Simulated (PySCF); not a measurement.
# C8H8O: a tour of settings

Aim: see how C8H8O (`C#C/C=C(/C#C)OCC`) answers to the choice of functional, basis, grid and SCF options, and what happens with inputs that are wrong on purpose.

The runs use PySCF 2.14.0, with density-fitted response routines of our own; the level of theory stands in each step. All values are computed, except where a source is named. Atoms are numbered from 0 throughout.

## 1. The molecule as given

17 atoms, charge 0, multiplicity 1; geometry from: GFN2-xTB.

Bonds of the start (Å): C0–C1 1.20, C1–C2 1.40, C2–C3 1.35, C3–C4 1.42, C4–C5 1.20, C3–O6 1.36, O6–C7 1.41, C7–C8 1.53, C0–H9 1.05, C2–H10 1.08, C5–H11 1.05, C7–H12 1.09, C7–H13 1.09, C8–H14 1.09, C8–H15 1.09, C8–H16 1.09.

## 2. Ultraviolet spectrum: B97-D/def2-SVPD

The job: settings as JSON, then the geometry in Å.

```
{"job": {"kind": "uv", "xc": "B97-D", "basis": "def2-SVPD", "nstates": 12, "ntriplets": 5, "tda": false, "scf": {"max_cycle": 5}}, "charge": 0, "multiplicity": 1}
C      2.588430    -1.237552     0.058854
C      1.886877    -0.259799     0.071091
C      1.160177     0.939150     0.134798
C     -0.134886     1.168202    -0.174863
C     -0.624258     2.495533    -0.017886
C     -1.045213     3.611619     0.115013
O     -1.097060     0.339597    -0.649267
C     -0.848851    -1.045007    -0.779498
C     -0.951279    -1.778600     0.553715
H      3.171336    -2.108298     0.026559
H      1.728758     1.791848     0.484760
H     -1.403892     4.590335     0.233906
H     -1.632237    -1.394322    -1.458891
H      0.128036    -1.218980    -1.241829
H     -0.161355    -1.459863     1.229377
H     -1.914495    -1.573692     1.014982
H     -0.857085    -2.848141     0.389268
```

Method: TDDFT B97-D/def2-SVPD, vertical, gas phase, core orbitals frozen in the response.

Command:

```sh
$ OMP_NUM_THREADS=1 python probes_run.py task.json out
```

The driver reads the jobs from task.json and runs them one after another.

The log of the run:

```text
final grid: 143848 points
cycle   1  E = -384.0323855052  dE =  1.097e+00  |g| = 7.544e-01  |ddm| = 2.258e+01
cycle   2  E = -383.8331288373  dE =  1.993e-01  |g| = 1.240e+00  |ddm| = 5.307e+00
cycle   3  E = -384.1463583295  dE = -3.132e-01  |g| = 3.165e-01  |ddm| = 2.582e+00
cycle   4  E = -384.1661809920  dE = -1.982e-02  |g| = 1.110e-01  |ddm| = 7.661e-01
cycle   5  E = -384.1687134662  dE = -2.532e-03  |g| = 5.504e-02  |ddm| = 3.203e-01
SCF not converged, last energy = -384.1687134662
```

Run time: 18 s. Hardware: 1 thread of Arm Neoverse V2, shared host; peak memory 0.66 GiB.

Why it failed: The cap of 5 cycles ended the SCF at a gradient of 5.5e-02. Cure: raise the cap. Numbers printed on the way are no properties of the molecule.

## 3. Excited states and response: B3LYP/STO-3G

Same as in step 2 but for these lines:

```diff
@@ -1,2 +1,2 @@
-{"job": {"kind": "uv", "xc": "B97-D", "basis": "def2-SVPD", "nstates": 12, "ntriplets": 5, "tda": false, "scf": {"max_cycle": 5}}, "charge": 0, "multiplicity": 1}
+{"job": {"kind": "uv", "xc": "B3LYP", "basis": "STO-3G", "nstates": 25, "ntriplets": 2, "tda": true}, "charge": 0, "multiplicity": 1}
 C      2.588430    -1.237552     0.058854
```

Level: TDA B3LYP/STO-3G, vertical, gas phase, core orbitals frozen in the response.

The log of the run:

```text
coarse grid: 14736 points
cycle   1  E = -379.8278436327  dE =  1.651e+00  |g| = 4.387e-01  |ddm| = 5.881e+00
cycle   2  E = -379.7711110337  dE =  5.673e-02  |g| = 6.561e-01  |ddm| = 1.331e+00
cycle   3  E = -379.8841648426  dE = -1.131e-01  |g| = 1.453e-01  |ddm| = 8.888e-01
cycle   4  E = -379.8903593581  dE = -6.195e-03  |g| = 5.872e-02  |ddm| = 2.908e-01
cycle   5  E = -379.8914689758  dE = -1.110e-03  |g| = 1.354e-02  |ddm| = 8.840e-02
cycle   6  E = -379.8914977180  dE = -2.874e-05  |g| = 9.189e-03  |ddm| = 2.305e-02
cycle   7  E = -379.8915222034  dE = -2.449e-05  |g| = 1.750e-03  |ddm| = 1.147e-02
cycle   8  E = -379.8915230111  dE = -8.076e-07  |g| = 5.206e-04  |ddm| = 2.186e-03
final grid: 143848 points
cycle   9  E = -379.8602352258  dE = -7.503e-06  |g| = 3.901e-03  |ddm| = 1.372e-02
cycle  10  E = -379.8602316362  dE =  3.590e-06  |g| = 5.183e-03  |ddm| = 1.130e-02
cycle  11  E = -379.8602391429  dE = -7.507e-06  |g| = 1.525e-03  |ddm| = 8.052e-03
cycle  12  E = -379.8602398677  dE = -7.249e-07  |g| = 2.596e-04  |ddm| = 2.060e-03
cycle  13  E = -379.8602398839  dE = -1.619e-08  |g| = 1.101e-04  |ddm| = 3.869e-04
cycle  14  E = -379.8602398874  dE = -3.495e-09  |g| = 2.922e-05  |ddm| = 1.630e-04
cycle  15  E = -379.8602398877  dE = -2.461e-10  |g| = 1.003e-05  |ddm| = 4.115e-05
converged SCF energy = -379.8602398877

Static polarisability (au): isotropic 52.826, principal 17.035 43.978 97.467

Singlet excitations
state   eV       nm        f      main configurations
  1   5.8035    213.6   0.04282   H-1->L 0.85, H->L 0.10
  2   6.1519    201.5   0.54395   H->L 0.74, H-1->L 0.11
  3   6.4328    192.7   0.00262   H-3->L 0.94
  4   6.6460    186.6   0.00838   H->L+1 0.90
  5   7.0142    176.8   0.15472   H-2->L 0.78, H-3->L+1 0.11
  6   7.0746    175.3   0.00837   H->L+2 0.79, H-5->L 0.09
  7   7.2636    170.7   0.00524   H-5->L 0.67, H-4->L 0.20, H->L+2 0.10
  8   7.7042    160.9   0.05479   H-4->L 0.61, H-5->L 0.20
  9   8.3181    149.1   0.00048   H-2->L+1 0.78, H-1->L+1 0.09
 10   8.4496    146.7   0.00443   H->L+3 0.73, H-1->L+2 0.13
 11   9.0038    137.7   0.01451   H-1->L+1 0.78
 12   9.5473    129.9   0.00360   H-4->L+2 0.36, H-4->L+1 0.25, H-2->L+2 0.19
 13   9.6499    128.5   0.01792   H-6->L 0.49, H->L+4 0.21, H-1->L+2 0.10
 14   9.7580    127.1   0.35817   H-7->L 0.21, H-3->L+1 0.21, H-2->L+3 0.15
 15   9.8521    125.8   0.10734   H-7->L 0.60
 16   9.9852    124.2   0.03734   H-1->L+3 0.67
 17  10.0369    123.5   0.05341   H-4->L+1 0.43, H-2->L+2 0.24, H-5->L+1 0.11
 18  10.1125    122.6   0.02488   H-5->L+1 0.46, H-2->L+2 0.38
 19  10.1894    121.7   0.00745   H-4->L+2 0.40, H-4->L+1 0.18, H-5->L+1 0.13
 20  10.2718    120.7   0.07268   H-8->L 0.23, H->L+4 0.16, H-2->L+3 0.14
 21  10.3594    119.7   0.00288   H-3->L+2 0.43, H-3->L+3 0.43
 22  10.4050    119.2   0.00702   H-3->L+2 0.39, H-3->L+3 0.38, H->L+5 0.08
 23  10.4583    118.6   0.00510   H->L+5 0.61, H-8->L 0.23, H-9->L 0.10
 24  10.4851    118.2   0.28110   H-8->L 0.19, H-2->L+3 0.15, H->L+5 0.13
 25  10.7208    115.6   0.03007   H-5->L+2 0.74, H-4->L+2 0.09

Triplet excitations (Tamm-Dancoff, eV): 3.0262 5.4111
```

Run time: 7 s. Hardware: 1 thread of Arm Neoverse V2, shared host; peak memory 0.49 GiB.

The orbitals next to the gap, with their largest atomic shares:

| orbital | eV | atoms |
| --- | --- | --- |
| HOMO−3 | -6.35 | C5 49 %, C4 46 % |
| HOMO−2 | -6.04 | C5 32 %, O6 29 %, C4 25 % |
| HOMO−1 | -5.64 | C0 41 %, C1 33 %, O6 11 % |
| HOMO | -3.75 | C2 28 %, O6 26 %, C0 22 % |
| LUMO | 1.46 | C3 26 %, C2 22 %, C5 18 % |
| LUMO+1 | 4.04 | C5 41 %, C4 34 %, O6 6 % |
| LUMO+2 | 4.74 | C0 43 %, C1 40 %, C4 5 % |

With each of the 25 states as a Gaussian band of 0.4 eV half-width at 1/e, the curve within the window shown has maxima at 202 nm (ε 23,000), 178 nm (ε 7,200), 126 nm (ε 25,000) L/(mol cm). Beyond the last state computed it falls off for lack of states. The curve at chosen wavelengths:

nm, ε (L/mol/cm) and a bar:
```
      113       2757 ###
      118      15968 #####################
      123      22051 #############################
      128      22591 #############################
      133       7370 #########
      138       1229 #
      143        483 
      148        361 
      153        834 #
      158       1979 ##
      163       2875 ###
      168       4074 #####
      173       6213 ########
      178       7241 #########
      183       6921 #########
      188       8692 ###########
      193      14412 ###################
      198      20831 ###########################
      203      22989 ##############################
      208      19616 ##########################
      213      13478 #################
      218       7788 ##########
      223       3941 #####
      228       1806 ##
      233        766 #
      238        304
```

Ground-state properties from the same run:

| property | computed |
| --- | --- |
| dipole moment (D) | 0.98 |
| polarisability (Å³) | 7.83 |
| HOMO–LUMO gap (eV) | 5.21 |
| −ε(HOMO) (eV) | 3.75 |

## 4. Spin-spin couplings: B97-2/6-311G**

Same as in step 3 but for these lines:

```diff
@@ -1,2 +1,2 @@
-{"job": {"kind": "uv", "xc": "B3LYP", "basis": "STO-3G", "nstates": 25, "ntriplets": 2, "tda": true}, "charge": 0, "multiplicity": 1}
+{"job": {"kind": "j", "xc": "B97-2", "basis": "6-311G**", "scf": {"conv": 1e-07, "aux": "def2-universal-jkfit"}}, "charge": 0, "multiplicity": 1}
 C      2.588430    -1.237552     0.058854
```

With the program's defaults for keys left out, this is: B97-2/6-311G** indirect spin-spin coupling, non-relativistic, gas phase.

The log of the run:

```text
final grid: 143848 points
cycle   1  E = -384.5763087790  dE =  1.390e+00  |g| = 6.629e-01  |ddm| = 3.901e+00
cycle   2  E = -384.5217070411  dE =  5.460e-02  |g| = 8.713e-01  |ddm| = 1.507e+00
cycle   3  E = -384.6629533626  dE = -1.412e-01  |g| = 1.832e-01  |ddm| = 9.192e-01
cycle   4  E = -384.6691756023  dE = -6.222e-03  |g| = 7.520e-02  |ddm| = 1.749e-01
cycle   5  E = -384.6703637162  dE = -1.188e-03  |g| = 3.194e-02  |ddm| = 6.864e-02
cycle   6  E = -384.6705909899  dE = -2.273e-04  |g| = 9.341e-03  |ddm| = 2.531e-02
cycle   7  E = -384.6706109372  dE = -1.995e-05  |g| = 3.048e-03  |ddm| = 1.037e-02
cycle   8  E = -384.6706133654  dE = -2.428e-06  |g| = 7.568e-04  |ddm| = 3.241e-03
cycle   9  E = -384.6706134925  dE = -1.271e-07  |g| = 2.568e-04  |ddm| = 7.881e-04
cycle  10  E = -384.6706135008  dE = -8.298e-09  |g| = 1.809e-04  |ddm| = 2.853e-04
converged SCF energy = -384.6706135008

Indirect spin-spin couplings (Hz)
  i      j    bonds     total        FC       PSO       DSO        SD
  0 C    9 H    1    232.815   233.675    -1.367     0.506         -
  0 C   10 H    3      5.214     4.946     0.675    -0.408         -
  0 C   11 H    6     -0.706    -0.686     0.176    -0.196         -
  0 C   12 H    6      0.165     0.271     0.112    -0.217         -
  0 C   13 H    6      0.310     0.541    -0.542     0.311         -
  1 C    9 H    2     44.831    40.705     5.273    -1.147         -
  1 C   10 H    2     -5.619    -5.263    -0.204    -0.152         -
  1 C   11 H    5      0.785     0.810     0.179    -0.204         -
  1 C   12 H    5     -0.275    -0.251     0.195    -0.218         -
  1 C   13 H    5     -0.613    -0.759    -0.517     0.663         -
  1 C   14 H    6      0.345     0.223    -0.411     0.532         -
  2 C    9 H    3      4.884     5.013     0.334    -0.464         -
  2 C   10 H    1    149.075   147.426     0.625     1.025         -
  2 C   11 H    4     -2.536    -2.366     0.099    -0.269         -
  2 C   12 H    4     -0.393    -0.202     0.174    -0.364         -
  2 C   13 H    4      0.257     0.333    -0.340     0.265         -
  2 C   14 H    5      0.242     0.207    -0.286     0.321         -
  2 C   16 H    5     -0.184    -0.119     0.140    -0.205         -
  3 C    9 H    4     -3.279    -2.841    -0.171    -0.267         -
  3 C   10 H    2      1.038     2.272    -1.111    -0.123         -
  3 C   11 H    3      4.793     4.881     0.326    -0.414         -
  3 C   12 H    3      9.863    10.013     0.361    -0.512         -
  3 C   13 H    3      3.000     3.175    -0.322     0.146         -
  4 C    9 H    5      1.349     1.375     0.193    -0.219         -
  4 C   10 H    3      6.344     6.235    -0.149     0.257         -
  4 C   11 H    2     45.249    40.974     5.438    -1.163         -
  4 C   12 H    4     -0.174    -0.145     0.246    -0.276         -
  4 C   13 H    4     -0.502    -0.491     0.233    -0.245         -
  4 C   16 H    5      0.229     0.255     0.228    -0.254         -
  5 C    9 H    6     -0.683    -0.642     0.160    -0.200         -
  5 C   10 H    4     -0.666    -0.519    -0.074    -0.073         -
  5 C   11 H    1    235.360   236.247    -1.353     0.466         -
  6 O    9 H    5      0.434     0.223     0.083     0.128         -
  6 O   10 H    3     -0.625    -1.451     0.559     0.267         -
  6 O   11 H    4      1.395     1.291    -0.033     0.137         -
  6 O   12 H    2    -12.952   -12.465    -0.474    -0.013         -
  6 O   13 H    2     -0.310     0.002    -0.367     0.055         -
  6 O   14 H    3     -1.307    -1.268    -0.035    -0.005         -
  6 O   15 H    3     -1.125    -1.054    -0.012    -0.059         -
  6 O   16 H    3     -6.552    -6.746    -0.035     0.229         -
  7 C    9 H    6     -0.285    -0.236     0.034    -0.083         -
  7 C   10 H    4     -0.241    -0.148     0.270    -0.362         -
  7 C   12 H    1    130.050   129.000     0.036     1.013         -
  7 C   13 H    1    131.515   130.508    -0.104     1.111         -
  7 C   14 H    2     -5.677    -5.590    -0.050    -0.037         -
  7 C   15 H    2     -5.800    -5.695    -0.022    -0.082         -
  7 C   16 H    2      0.693     0.658     0.104    -0.068         -
  8 C    9 H    7     -0.516    -0.523     0.069    -0.062         -
  8 C   10 H    5     -0.372    -0.318     0.198    -0.251         -
  8 C   12 H    2     -2.032    -1.889     0.024    -0.167         -
  8 C   13 H    2     -1.268    -1.170     0.011    -0.109         -
  8 C   14 H    1    117.177   115.459     0.940     0.778         -
  8 C   15 H    1    115.330   113.514     1.097     0.718         -
  8 C   16 H    1    113.493   111.613     1.187     0.693         -
  9 H   10 H    4     -3.803    -3.585     1.300    -1.518         -
  9 H   11 H    7      0.353     0.495     0.552    -0.694         -
  9 H   12 H    7     -0.287    -0.124     0.636    -0.799         -
  9 H   13 H    7     -0.298    -0.229    -0.254     0.185         -
 10 H   11 H    5      0.357     0.559     0.450    -0.652         -
 10 H   12 H    5     -0.471    -0.158     1.383    -1.696         -
 10 H   13 H    5     -0.517    -0.300     0.964    -1.181         -
 11 H   12 H    6     -0.191    -0.028     0.657    -0.820         -
 11 H   13 H    6     -0.161     0.026     0.768    -0.955         -
 11 H   16 H    7     -0.200    -0.052     0.650    -0.798         -
 12 H   13 H    2    -10.476   -10.328     1.718    -1.865         -
 12 H   14 H    3     10.815    11.277     2.235    -2.698         -
 12 H   15 H    3      3.458     3.538     0.324    -0.404         -
 12 H   16 H    3      2.165     2.215     0.287    -0.336         -
 13 H   14 H    3      4.022     4.051    -0.012    -0.016         -
 13 H   15 H    3     10.044    10.494     2.211    -2.660         -
 13 H   16 H    3      1.307     1.328     0.217    -0.238         -
 14 H   15 H    2    -10.322   -10.184     2.172    -2.310         -
 14 H   16 H    2    -12.091   -11.941     2.215    -2.365         -
 15 H   16 H    2    -11.738   -11.550     2.413    -2.600         -
```

Wall time 32 s (1 thread of Arm Neoverse V2, shared host); peak memory 1 GiB.

This basis has no tight s functions, so the Fermi-contact terms are rough.

A choice of the couplings up to four bonds, sorted by the number of bonds, with means over like pairs; isotopes 13C, 1H, 17O:

| pair | bonds | J (Hz) | Fermi contact (Hz) | dihedral (°) |
| --- | --- | --- | --- | --- |
| C5–H11 | 1 | 235.4 | 236.2 | – |
| C0–H9 | 1 | 232.8 | 233.7 | – |
| C2–H10 | 1 | 149.1 | 147.4 | – |
| C7–H12 | 1 | 130.8 | 129.8 | – |
| C8–H14 | 1 | 115.3 | 113.5 | – |
| C4–H11 | 2 | 45.2 | 41.0 | – |
| C1–H9 | 2 | 44.8 | 40.7 | – |
| H14–H15 | 2 | -11.4 | -11.2 | – |
| H12–H13 | 2 | -10.5 | -10.3 | – |
| O6–H12 | 2 | -6.6 | -6.2 | – |
| C1–H10 | 2 | -5.6 | -5.3 | – |
| C7–H14 | 2 | -3.6 | -3.5 | – |
| C8–H12 | 2 | -1.6 | -1.5 | – |
| C3–H10 | 2 | 1.0 | 2.3 | – |
| C3–H12 | 3 | 6.4 | 6.6 | – |
| C4–H10 | 3 | 6.3 | 6.2 | 0 |
| H12–H14 | 3 | 5.3 | 5.5 | – |
| C0–H10 | 3 | 5.2 | 4.9 | – |
| C2–H9 | 3 | 4.9 | 5.0 | – |
| C3–H11 | 3 | 4.8 | 4.9 | – |
| O6–H14 | 3 | -3.0 | -3.0 | – |
| H9–H10 | 4 | -3.8 | -3.6 | – |
| C3–H9 | 4 | -3.3 | -2.8 | – |
| C2–H11 | 4 | -2.5 | -2.4 | – |
| O6–H11 | 4 | 1.4 | 1.3 | – |

The spin-dipole term was not solved, so all couplings lack that part.

The response was solved for the nuclei of H alone, so couplings that need other nuclei can be missing.

Quadrupole couplings from the field gradients of the same density:

| atom | isotope | eQq/h (MHz) | η |
| --- | --- | --- | --- |
| O6 | 17O | -11.3 | 0.56 |

## 5. NMR shieldings: PBE0/STO-3G in methanol

Same as in step 4 but for these lines:

```diff
@@ -1,2 +1,2 @@
-{"job": {"kind": "j", "xc": "B97-2", "basis": "6-311G**", "scf": {"conv": 1e-07, "aux": "def2-universal-jkfit"}}, "charge": 0, "multiplicity": 1}
+{"job": {"kind": "nmr", "xc": "PBE0", "basis": "STO-3G", "solvent": "methanol", "pop": true}, "charge": 0, "multiplicity": 1}
 C      2.588430    -1.237552     0.058854
```

With the program's defaults for keys left out, this is: GIAO PBE0/STO-3G NMR shielding, non-relativistic, IEF-PCM methanol.

The log of the run:

```text
coarse grid: 14736 points
cycle   1  E = -379.4487309651  dE =  1.697e+00  |g| = 4.209e-01  |ddm| = 5.859e+00
cycle   2  E = -379.4280287327  dE =  2.070e-02  |g| = 5.260e-01  |ddm| = 1.153e+00
cycle   3  E = -379.5034051898  dE = -7.538e-02  |g| = 1.018e-01  |ddm| = 6.710e-01
cycle   4  E = -379.5059101677  dE = -2.505e-03  |g| = 4.775e-02  |ddm| = 1.691e-01
cycle   5  E = -379.5065249267  dE = -6.148e-04  |g| = 1.246e-02  |ddm| = 5.855e-02
cycle   6  E = -379.5065706949  dE = -4.577e-05  |g| = 4.290e-03  |ddm| = 2.196e-02
cycle   7  E = -379.5065764787  dE = -5.784e-06  |g| = 7.040e-04  |ddm| = 6.176e-03
final grid: 143848 points
cycle   8  E = -379.4689106492  dE = -7.779e-06  |g| = 6.427e-03  |ddm| = 1.914e-02
cycle   9  E = -379.4689016275  dE =  9.022e-06  |g| = 8.259e-03  |ddm| = 1.948e-02
cycle  10  E = -379.4689227684  dE = -2.114e-05  |g| = 1.154e-03  |ddm| = 1.238e-02
cycle  11  E = -379.4689232053  dE = -4.369e-07  |g| = 2.237e-04  |ddm| = 1.744e-03
cycle  12  E = -379.4689232174  dE = -1.210e-08  |g| = 8.153e-05  |ddm| = 2.954e-04
cycle  13  E = -379.4689232192  dE = -1.781e-09  |g| = 2.205e-05  |ddm| = 1.082e-04
cycle  14  E = -379.4689232194  dE = -1.459e-10  |g| = 3.399e-06  |ddm| = 3.026e-05
converged SCF energy = -379.4689232194

GIAO shielding tensors (ppm)
atom      isotropic    diamagn.    paramagn.     s11        s22        s33       span
  0 C      153.633     266.084    -112.452    119.695    135.656    205.548     85.853
  1 C      173.384     265.806     -92.422    108.262    118.106    293.785    185.523
  2 C      150.621     251.463    -100.841     76.800    163.508    211.556    134.756
  3 C      116.016     252.220    -136.204     38.707    137.585    171.755    133.048
  4 C      173.857     264.443     -90.586    110.793    116.649    294.129    183.337
  5 C      157.117     264.619    -107.502    122.871    128.662    219.818     96.947
  6 O      261.355     373.031    -111.676    111.866    302.188    370.010    258.144
  7 C      179.003     246.754     -67.751    149.291    170.813    216.905     67.615
  8 C      217.839     246.473     -28.634    210.837    213.153    229.528     18.691
  9 H       29.294      31.390      -2.096     25.154     26.057     36.670     11.516
 10 H       27.939      29.443      -1.503     23.128     29.240     31.450      8.323
 11 H       29.319      30.489      -1.169     24.983     25.555     37.419     12.435
 12 H       29.602      30.059      -0.457     24.408     27.637     36.762     12.354
 13 H       29.399      34.075      -4.676     25.843     28.471     33.883      8.040
 14 H       31.722      33.836      -2.114     26.174     31.785     37.206     11.032
 15 H       31.853      30.825       1.027     26.605     28.832     40.122     13.517
 16 H       31.839      30.554       1.285     27.210     27.962     40.345     13.136
```

It took 6.5 s on 1 thread of Arm Neoverse V2, shared host; peak memory 0.55 GiB.

No reference compound was run at this level, so shieldings alone are listed. Atoms listed in one row are averaged.

| atoms | environment | σ (ppm) |
| --- | --- | --- |
| C3 | alkene carbon bearing oxygen | 116.0 |
| C2 | β carbon of an enol-ether or enamine type C=C | 150.6 |
| C0 | terminal alkyne carbon | 153.6 |
| C5 | terminal alkyne carbon | 157.1 |
| C1 | alkyne carbon | 173.4 |
| C4 | alkyne carbon | 173.9 |
| C7 | sp3 CH2 bonded to O | 179.0 |
| C8 | methyl carbon | 217.8 |
| H10 | hydrogen on a β carbon of an enol-ether or enamine type C=C | 27.94 |
| H9 | hydrogen on a terminal alkyne carbon | 29.29 |
| H11 | hydrogen on a terminal alkyne carbon | 29.32 |
| H12, H13 | hydrogen on an sp3 CH2 bonded to O | 29.50 |
| H14, H15, H16 | hydrogen on a methyl carbon | 31.80 |
| O6 | ether oxygen | 261.4 |

The run also stored atomic charges by several schemes (e):

| atoms | Mulliken | IAO | Hirshfeld | ESP fit |
| --- | --- | --- | --- | --- |
| C0 | -0.16 | -0.17 | -0.11 | -0.35 |
| C1 | -0.05 | -0.06 | -0.06 | 0.14 |
| C2 | -0.14 | -0.23 | -0.06 | -0.42 |
| C3 | 0.10 | 0.10 | 0.10 | 0.48 |
| C4 | -0.04 | -0.05 | -0.06 | -0.19 |
| C5 | -0.13 | -0.14 | -0.08 | -0.18 |
| O6 | -0.17 | -0.15 | -0.09 | -0.29 |
| C7 | -0.04 | -0.12 | 0.07 | 0.20 |
| C8 | -0.25 | -0.41 | -0.05 | -0.37 |

Mayer bond orders: C0–C1 2.79, C1–C2 1.16, C2–C3 1.58, C3–C4 1.09, C4–C5 2.85, C3–O6 1.11, O6–C7 0.93, C7–C8 0.99.

[end of part 1 of 2]
